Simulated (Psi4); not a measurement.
# BLYP/6-311+G(d,p) run of Na2F2 ((NaF)2 ring)

Aim: the vertical singlet–triplet gap of Na2F2 ((NaF)2 ring) at BLYP/6-311+G**, from 2 runs. 

The results are computed with Psi4 1.11.

2 further runs of the same task are left out: 1 that didn't finish, 1 set aside as unsound or not needed.

## (1) The structure to begin with

Na2F2 has 4 atoms, charge 0, and is taken as a singlet. The shape comes from GFN2-xTB, which is rough for such elements, and wasn't checked as a minimum.

Bond lengths: Na1–F2 1.901 Å, F2–Na3 1.899 Å, Na1–F4 1.902 Å, Na3–F4 1.901 Å. Angles: Na1–F2–Na3 92.2°, F2–Na1–F4 87.8°, F2–Na3–F4 87.9°, Na1–F4–Na3 92.1°.

## (2) Energy and forces at BLYP/6-311+G(d,p)

Input file calc.dat:

```
memory 1.6 GB

molecule mol {
  0 1
  Na
  F 1 R2
  Na 2 R3 1 A3
  F 3 R4 2 A4 1 D4

  R2 = 1.901113
  R3 = 1.899038
  A3 = 92.18259
  R4 = 1.900752
  A4 = 87.90063
  D4 = -0.01212
  symmetry c1
  no_reorient
  no_com
}

set basis 6-311+G**
set puream true
set e_convergence 1e-09
set d_convergence 1e-08
set scf_type pk
set dft_radial_points 99
set dft_spherical_points 590

E, wfn = gradient('blyp', return_wfn=True)
oeprop(wfn, 'QUADRUPOLE', 'DIPOLE', 'LOWDIN_CHARGES')
```

Run with:

```console
$ psi4 -n 1 calc.dat calc.out
```

calc.out:

```text
[...]
  Running in c1 symmetry.
[...]
  Nuclear repulsion =  149.893313546324890
[...]
  Multiplicity = 1
[...]
  Nalpha       = 20
  Nbeta        = 20
[...]
    Number of basis functions: 104
[...]
   @RKS iter   1:  -524.07574403057379   -4.53727e-01   1.07412e-02 ADIIS/DIIS
[...]
   @RKS iter  11:  -524.47750098861627   -2.16005e-12   6.07872e-09 DIIS
[...]
    Orbital Energies [Eh]
    ---------------------
    Doubly Occupied:
       1A    -37.884830     2A    -37.884461     3A    -24.110965
       4A    -24.110899     5A     -1.996723     6A     -1.995807
       7A     -1.002082     8A     -0.994271     9A     -0.984962
      10A     -0.984091    11A     -0.981038    12A     -0.980995
      13A     -0.883056    14A     -0.878892    15A     -0.238254
      16A     -0.237726    17A     -0.230217    18A     -0.227668
      19A     -0.218272    20A     -0.204266
[...]
  @RKS Final Energy:  -524.47750098861627
   => Energetics <=
    Nuclear Repulsion Energy =            149.8933135463248902
    One-Electron Energy =               -1038.7714197044676894
    Two-Electron Energy =                 414.5167431483726546
    DFT Exchange-Correlation Energy =     -50.1161379788460550
    Empirical Dispersion Energy =           0.0000000000000000
    VV10 Nonlocal Energy =                  0.0000000000000000
    Total Energy =                       -524.4775009886162707
[...]
  -Total Gradient:
     Atom            X                  Y                   Z
    ------   -----------------  -----------------  -----------------
       1       -0.000002760418    -0.032941939970     0.034408173276
       2       -0.000004751165    -0.040914978197    -0.038845531581
       3       -0.000002817828     0.033614146189    -0.034533810393
       4        0.000012321469     0.040244045181     0.038971742705
[...]
 Multipole Moments:
 ------------------------------------------------------------------------------------
     Multipole            Electronic (a.u.)      Nuclear  (a.u.)        Total (a.u.)
 ------------------------------------------------------------------------------------
 L = 1.  Multiply by 2.5417464519 to convert [e a0] to [Debye]
 Dipole X            :          0.0005622            0.0000375            0.0005997
 Dipole Y            :          0.0039819            0.0002578            0.0042397
 Dipole Z            :         -0.0005539           -0.0000339           -0.0005878
 Magnitude           :                                                    0.0043220
 L = 2.  Multiply by 1.3450342976 to convert [e a0^2] to [Debye ang]
 Quadrupole XX       :        -15.2658363            0.0000040          -15.2658323
 Quadrupole XY       :         -0.0134792            0.0122806           -0.0011986
[...]
```

Wall time 15 s (1 thread of AMD EPYC 7R43 (Zen 3), shared host); peak memory 0.61 GiB.

## (3) The triplet: a single-point energy at UBLYP/6-311+G(d,p)

Input file input.in:

```
memory 1600 mb

molecule geom {
  0 3
  Na    -0.017610    -1.279400     0.488060
  F     -0.971020     0.329810     0.828180
  Na     0.016820     1.278550    -0.487270
  F      0.971810    -0.328960    -0.828980
  units angstrom
  symmetry c1
}

set {
  reference            uks
  puream               true
  e_convergence        1e-09
  d_convergence        1e-08
  scf_type             pk
  dft_radial_points    99
  dft_spherical_points 590
  maxiter              200
}

energy("blyp/6-311+G**")
```

Run with:

```console
$ psi4 -i input.in -o input.out -n 1
```

input.out:

```text
[...]
  Running in c1 symmetry.
[...]
  Nuclear repulsion =  149.893325516448471
[...]
  Multiplicity = 3
[...]
  Nalpha       = 21
  Nbeta        = 19
[...]
    Number of basis functions: 104
[...]
   @UKS iter   1:  -524.11318800303013   -4.91171e-01   6.51495e-03 ADIIS/DIIS
[...]
   @UKS iter  16:  -524.27048572111062   -1.13687e-12   6.46926e-09 DIIS
[...]
   @S^2 Observed:                2.002421834E+00
[...]
    Orbital Energies [Eh]
    ---------------------
    Alpha Occupied:
       1A    -37.942443     2A    -37.942391     3A    -24.309267
       4A    -24.309179     5A     -2.054402     6A     -2.053354
       7A     -1.110726     8A     -1.102262     9A     -1.040975
      10A     -1.040933    11A     -1.040851    12A     -1.039887
      13A     -1.018237    14A     -1.014429    15A     -0.439364
      16A     -0.412800    17A     -0.392408    18A     -0.386137
      19A     -0.385012    20A     -0.377582    21A     -0.085254
    Alpha Virtual:
      22A     -0.064520    23A     -0.027654    24A     -0.016615
      25A     -0.004015    26A     -0.003604    27A      0.000647
[...]
  @UKS Final Energy:  -524.27048572111062
   => Energetics <=
    Nuclear Repulsion Energy =            149.8933255164484706
    One-Electron Energy =               -1034.2998696415106679
    Two-Electron Energy =                 410.0201001496458275
    DFT Exchange-Correlation Energy =     -49.8840417456942902
    Empirical Dispersion Energy =           0.0000000000000000
    VV10 Nonlocal Energy =                  0.0000000000000000
    Total Energy =                       -524.2704857211106173
[...]
 Multipole Moments:
 ------------------------------------------------------------------------------------
     Multipole            Electronic (a.u.)      Nuclear  (a.u.)        Total (a.u.)
 ------------------------------------------------------------------------------------
 L = 1.  Multiply by 2.5417464519 to convert [e a0] to [Debye]
 Dipole X            :          0.0000814           -0.0001475           -0.0000661
 Dipole Y            :          0.0026534           -0.0001587            0.0024947
 Dipole Z            :         -0.0007796            0.0001485           -0.0006312
 Magnitude           :                                                    0.0025742
[...]
```

Run time: 20 s. Hardware: 1 thread of AMD EPYC 7R43 (Zen 3), shared host; peak memory 0.61 GiB.

## (4) Summary of results

At BLYP/6-311+G**:

| quantity | value |
| --- | --- |
| singlet: total energy | -524.47750 Eh |
| singlet: dipole moment | 0.01 D |
| singlet: HOMO energy | -5.56 eV |
| singlet: LUMO energy | -1.17 eV |
| singlet: HOMO–LUMO gap | 4.38 eV |
| singlet: largest force on an atom | 2.901 eV/Å |
| triplet: total energy | -524.27049 Eh |
| triplet: dipole moment | 0.01 D |
| triplet: HOMO energy (highest over α and β) | -2.32 eV |
| triplet: ⟨S²⟩ | 2.002 |
| vertical energy of the triplet above the singlet | 5.633 eV |

In words: At this shape the triplet lies 5.63 eV (544 kJ/mol) above the singlet. The largest force (singlet) is 2.90 eV/Å: the shape isn't a stationary point for this species at this level.
